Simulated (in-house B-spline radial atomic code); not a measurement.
# At⁴⁴⁺: starting-point dependence of G0W0 and RPA

G0W0 and RPA are one-shot methods. How much does the choice of start matter for At⁴⁴⁺?

Method: RPA, second order, AC-SOSEX and G0W0 (contour deformation) on a non-relativistic mean field, all electrons; no spin-orbit coupling, Breit or QED terms. Code: an in-house B-spline radial atomic code, version 1.

### Step 1. The system

```
element       : astatine (Z = 85)
charge        : +44
electrons     : 41
configuration : [Kr] 4d5
Hamiltonian   : non-relativistic, point nucleus
starts        : Hartree-Fock, PBE, SCAN, HSE06, LC-ωPBE
```

Outer shells as boxes (Hund's rule):

At44+
```
[Kr] core
4d [↑ ][↑ ][↑ ][↑ ][↑ ]
```

### Step 2. Run with the Hartree-Fock start

The run's settings:

```ini
Z = 85
electrons = 41.0
configuration = [Kr] 4d5
hamiltonian = nr
method = hf
lmax = 9
spin_polarised = True
box_radius = 2.3
intervals = 48
```

On the command line:

```sh
python run_gw.py task.json out
```

task.json lists these runs, among others, and the program works through them in turn.

From the run's result record (rounded, not every field):

```text
{
  "status": "converged",
  "energies [hartree]": {
    "mean_field": -19995.17865,
    "exx_total": -19995.17865,
    "exchange": -298.8344161,
    "rpa": -3.4125817,
    "rpa_summed": -3.3594969,
    "direct_second_order": -3.6241022,
    "second_order_exchange": 1.0157049,
    "sosex": 0.98270958
  },
  "rpa_by_multipole [hartree]": [-0.501955, -1.37446, -0.599351, -0.424025, -0.214545, -0.127423, -0.0618542, -0.0340455, -0.0149122, -0.00545209, -0.00129908, -0.000179471],
  "polarisability [bohr^3: independent particles, RPA]": [0.0390585, 0.0277189],
  "gap [hartree]": 9.524913,
  "levels [hartree]": [
    {"name": "4d up", "occ": 1, "e": -84.12315, "sx": -5.443374, "vxc": -5.443374, "sc": -0.002594675, "z": 0.9913072, "qp": -84.12886, "tail": -0.003112661},
    {"name": "4p down", "occ": 1, "e": -90.46996, "sx": -4.656389, "vxc": -4.656389, "sc": -0.07017926, "z": 0.9893689, "qp": -90.54277, "tail": -0.00262973},
    {"name": "4p up", "occ": 1, "e": -91.94741, "sx": -6.167397, "vxc": -6.167397, "sc": 0.4931195, "z": 0.9079526, "qp": -91.45669, "tail": -0.002401435},
    {"name": "4s down", "occ": 1, "e": -95.0924, "sx": -5.283109, "vxc": -5.283109, "sc": 0.3025386, "z": 0.9557728, "qp": -94.79222, "tail": -0.00235352},
    {"name": "4d down", "occ": 0, "e": -80.94504, "sx": -2.235693, "vxc": -2.235693, "sc": -0.1679432, "z": 0.9912706, "qp": -81.1161, "tail": -0.003107787}
  ]
}
```

Wall time 4.7 s (1 thread, shared host).

In the record, exx_total is the Hartree-Fock functional on the start's orbitals, rpa_summed the RPA energy up to lmax and rpa the same with the tail beyond it, gap the smallest same-spin excitation energy of the start. For a level, e is the start's value, sx and sc the exchange and correlation self-energies, vxc the start's own term, z the quasi-particle weight, and qp = e + sx − vxc + sc + tail. Deeper levels of weight under 0.85 meet poles of the self-energy and are not shown.

The 4d↑ level moves from -2289.11 to -2289.26 eV (weight 0.99).

The largest part of the RPA energy comes from multipole 1 (41 % of the sum).

### Step 3. Run with the PBE start

Changes to the settings of step 2:

```diff
@@ -4,3 +4,3 @@
 hamiltonian = nr
-method = hf
+method = pbe,pbe
 lmax = 9
```

Main fields:

```text
{
  "status": "converged",
  "energies [hartree]": {
    "mean_field": -19996.39956,
    "exx_total": -19995.15805,
    "exchange": -298.7860186,
    "rpa": -3.590966,
    "rpa_summed": -3.5374328,
    "direct_second_order": -3.863006,
    "second_order_exchange": 1.0786289,
    "sosex": 1.0355642
  },
  "rpa_by_multipole [hartree]": [-0.519241, -1.47598, -0.626521, -0.444615, -0.220967, -0.130804, -0.0628208, -0.0344412, -0.0150575, -0.00549821, -0.00130907, -0.000180638],
  "polarisability [bohr^3: independent particles, RPA]": [0.0495894, 0.0323179],
  "gap [hartree]": 7.111815,
  "levels [hartree]": [
    {"name": "4d up", "occ": 1, "e": -82.85931, "sx": -5.465558, "vxc": -4.209441, "sc": 0.01129508, "z": 0.9876642, "qp": -84.10727, "tail": -0.003137258},
    {"name": "4p down", "occ": 1, "e": -89.38985, "sx": -4.687151, "vxc": -3.613114, "sc": -0.06421045, "z": 0.9844287, "qp": -90.53075, "tail": -0.002644099},
    {"name": "4s down", "occ": 1, "e": -93.36898, "sx": -5.299717, "vxc": -3.585049, "sc": 0.5357591, "z": 0.8741309, "qp": -94.55006, "tail": -0.002173943},
    {"name": "4d down", "occ": 0, "e": -82.27804, "sx": -2.272044, "vxc": -3.621625, "sc": -0.1882572, "z": 0.9877921, "qp": -81.11986, "tail": -0.003145436}
  ]
}
```

Wall time 4.5 s (1 thread, shared host).

Highest level 4d↑: -2254.72 eV in the start, -2288.68 eV after G0W0, weight 0.99.

### Step 4. Run with the SCAN start

Changes to the settings of step 3:

```diff
@@ -4,3 +4,3 @@
 hamiltonian = nr
-method = pbe,pbe
+method = scan,scan
 lmax = 9
```

Main fields:

```text
{
  "status": "converged",
  "energies [hartree]": {
    "mean_field": -19997.86469,
    "exx_total": -19995.16653,
    "exchange": -298.8088544,
    "rpa": -3.5633383,
    "rpa_summed": -3.5101848,
    "direct_second_order": -3.8282508,
    "second_order_exchange": 1.0688422,
    "sosex": 1.0270266
  },
  "rpa_by_multipole [hartree]": [-0.515203, -1.46432, -0.621837, -0.441106, -0.219378, -0.129872, -0.0623825, -0.0341985, -0.0149498, -0.00545922, -0.00129966, -0.000179448],
  "polarisability [bohr^3: independent particles, RPA]": [0.0486159, 0.0319043],
  "gap [hartree]": 7.31067,
  "levels [hartree]": [
    {"name": "4d up", "occ": 1, "e": -82.93946, "sx": -5.459918, "vxc": -4.277223, "sc": 0.009058546, "z": 0.9881557, "qp": -84.11621, "tail": -0.003105035},
    {"name": "4p down", "occ": 1, "e": -89.48196, "sx": -4.678432, "vxc": -3.69065, "sc": -0.06542843, "z": 0.9850751, "qp": -90.53779, "tail": -0.002615788},
    {"name": "4s down", "occ": 1, "e": -93.60081, "sx": -5.295146, "vxc": -3.805721, "sc": 0.5063516, "z": 0.8873477, "qp": -94.58607, "tail": -0.002182122},
    {"name": "4d down", "occ": 0, "e": -82.17129, "sx": -2.266925, "vxc": -3.50042, "sc": -0.1841061, "z": 0.9882629, "qp": -81.12501, "tail": -0.003110763}
  ]
}
```

It took 4.4 s on 1 thread, shared host.

G0W0 moves 4d↑ down by 32.0 eV, to -2288.92 eV.

### Step 5. Run with the HSE06 start

Changes to the settings of step 4:

```diff
@@ -4,3 +4,3 @@
 hamiltonian = nr
-method = scan,scan
+method = hse06
 lmax = 9
```

Main fields:

```text
{
  "status": "converged",
  "energies [hartree]": {
    "mean_field": -19996.43464,
    "exx_total": -19995.16821,
    "exchange": -298.7971706,
    "rpa": -3.5430073,
    "rpa_summed": -3.4895821,
    "direct_second_order": -3.7969069,
    "second_order_exchange": 1.0612608,
    "sosex": 1.0212285
  },
  "rpa_by_multipole [hartree]": [-0.514662, -1.44816, -0.619416, -0.439145, -0.219338, -0.129941, -0.0625838, -0.034345, -0.0150223, -0.00548707, -0.00130669, -0.00018036],
  "polarisability [bohr^3: independent particles, RPA]": [0.0465122, 0.0310598],
  "gap [hartree]": 7.691374,
  "levels [hartree]": [
    {"name": "4d up", "occ": 1, "e": -83.1713, "sx": -5.45903, "vxc": -4.512352, "sc": 0.007038641, "z": 0.9887739, "qp": -84.11407, "tail": -0.003132962},
    {"name": "4p down", "occ": 1, "e": -89.65966, "sx": -4.678736, "vxc": -3.872606, "sc": -0.0665449, "z": 0.9859558, "qp": -90.53498, "tail": -0.002642429},
    {"name": "4s down", "occ": 1, "e": -93.80441, "sx": -5.29543, "vxc": -4.01374, "sc": 0.4518737, "z": 0.9084594, "qp": -94.63649, "tail": -0.002254893},
    {"name": "4d down", "occ": 0, "e": -81.96829, "sx": -2.262303, "vxc": -3.295562, "sc": -0.1826895, "z": 0.988827, "qp": -81.12086, "tail": -0.00313743}
  ]
}
```

Run time: 4.7 s. Hardware: 1 thread, shared host.

The 4d↑ level moves from -2263.21 to -2288.86 eV (weight 0.99).

### Step 6. Run with the LC-ωPBE start

Changes to the settings of step 5:

```diff
@@ -4,3 +4,3 @@
 hamiltonian = nr
-method = hse06
+method = lc_wpbe
 lmax = 9
```

Main fields:

```text
{
  "status": "converged",
  "energies [hartree]": {
    "mean_field": -19996.06825,
    "exx_total": -19995.15995,
    "exchange": -298.7813434,
    "rpa": -3.5636003,
    "rpa_summed": -3.5101009,
    "direct_second_order": -3.8227764,
    "second_order_exchange": 1.0679854,
    "sosex": 1.0270872
  },
  "rpa_by_multipole [hartree]": [-0.517697, -1.4579, -0.623036, -0.441599, -0.220276, -0.130414, -0.0627387, -0.0344097, -0.0150461, -0.00549469, -0.00130833, -0.000180561],
  "polarisability [bohr^3: independent particles, RPA]": [0.0471682, 0.031319],
  "gap [hartree]": 7.562604,
  "levels [hartree]": [
    {"name": "4d up", "occ": 1, "e": -83.07638, "sx": -5.464156, "vxc": -4.423342, "sc": 0.008949242, "z": 0.9884029, "qp": -84.11138, "tail": -0.003137308},
    {"name": "4p down", "occ": 1, "e": -89.60323, "sx": -4.685823, "vxc": -3.823631, "sc": -0.06538982, "z": 0.985507, "qp": -90.53346, "tail": -0.002645171},
    {"name": "4s down", "occ": 1, "e": -93.59295, "sx": -5.29887, "vxc": -3.806669, "sc": 0.4685861, "z": 0.9021866, "qp": -94.61881, "tail": -0.002241898},
    {"name": "4d down", "occ": 0, "e": -82.04063, "sx": -2.270903, "vxc": -3.380797, "sc": -0.1853837, "z": 0.9885127, "qp": -81.11927, "tail": -0.003144678}
  ]
}
```

Wall time 4.6 s (1 thread, shared host).

G0W0 moves 4d↑ down by 28.2 eV, to -2288.79 eV.

### Step 7. All runs in one table

```csv
start,level,mean field (eV),G0W0 (eV),weight,RPA (hartree),RPA+SOSEX (hartree),"α, direct RPA (bohr³)",time,miss (eV)
Hartree-Fock,4d↑,-2289.11,-2289.26,0.991,-3.41258,-2.42987,0.02772,4.7 s,+23.3
PBE,4d↑,-2254.72,-2288.68,0.988,-3.59097,-2.55540,0.03232,4.5 s,+22.7
SCAN,4d↑,-2256.90,-2288.92,0.988,-3.56334,-2.53631,0.03190,4.4 s,+22.9
HSE06,4d↑,-2263.21,-2288.86,0.989,-3.54301,-2.52178,0.03106,4.7 s,+22.9
LC-ωPBE,4d↑,-2260.62,-2288.79,0.988,-3.56360,-2.53651,0.03132,4.6 s,+22.8
```

The miss is the G0W0 removal energy (the level with its sign changed) less the tabulated theoretical ionisation energy, 2266.0 ± 4 eV. Times are single runs on a shared host.

### Step 8. Outcome

```
                                          quantity                                                              value
   highest level, mean field (range over the runs)                                            -2289.11 to -2254.72 eV
         highest level, G0W0 (range over the runs)                                            -2289.26 to -2288.68 eV
                            RPA correlation energy                                           -3.591 to -3.413 hartree
                                         RPA+SOSEX                                         -2.5554 to -2.4299 hartree
tabulated theoretical ionisation energy (4d shell)  2266.0 ± 4 eV (NIST Atomic Spectra Database, ionization energies)
               G0W0 removal energy less that value                                                  +22.7 to +23.3 eV
```

**Reading.** The starts spread the highest level over 34.4 eV; after G0W0 0.59 eV remain, 1.7 % of that. Semilocal starts leave the level too high; G0W0 lowers it by 32 to 34 eV. The RPA energy is largest in size on PBE and smallest on Hartree-Fock, 5.0 % apart; over the runs it loosely follows the gap of the start, as smaller excitation energies give more correlation. All runs miss the tabulated theoretical ionisation energy, 2266.0 ± 4 eV, by about +22.9 eV (+1.0 %), far more than they differ among themselves. Relativity is left out, and for this shell its effect can be as large as the miss, so the comparison tests the Hamiltonian as much as the method. Read as a removal energy, the bare PBE level is off by -11.3 eV (-0.50 %) and the nearest bare level, HSE06's, by -2.79 eV, nearer than G0W0, but by cancellation: self-interaction lowers its value while this Hamiltonian leaves the G0W0 value too high. For so heavy an element the non-relativistic levels are a model, not the real atom's.
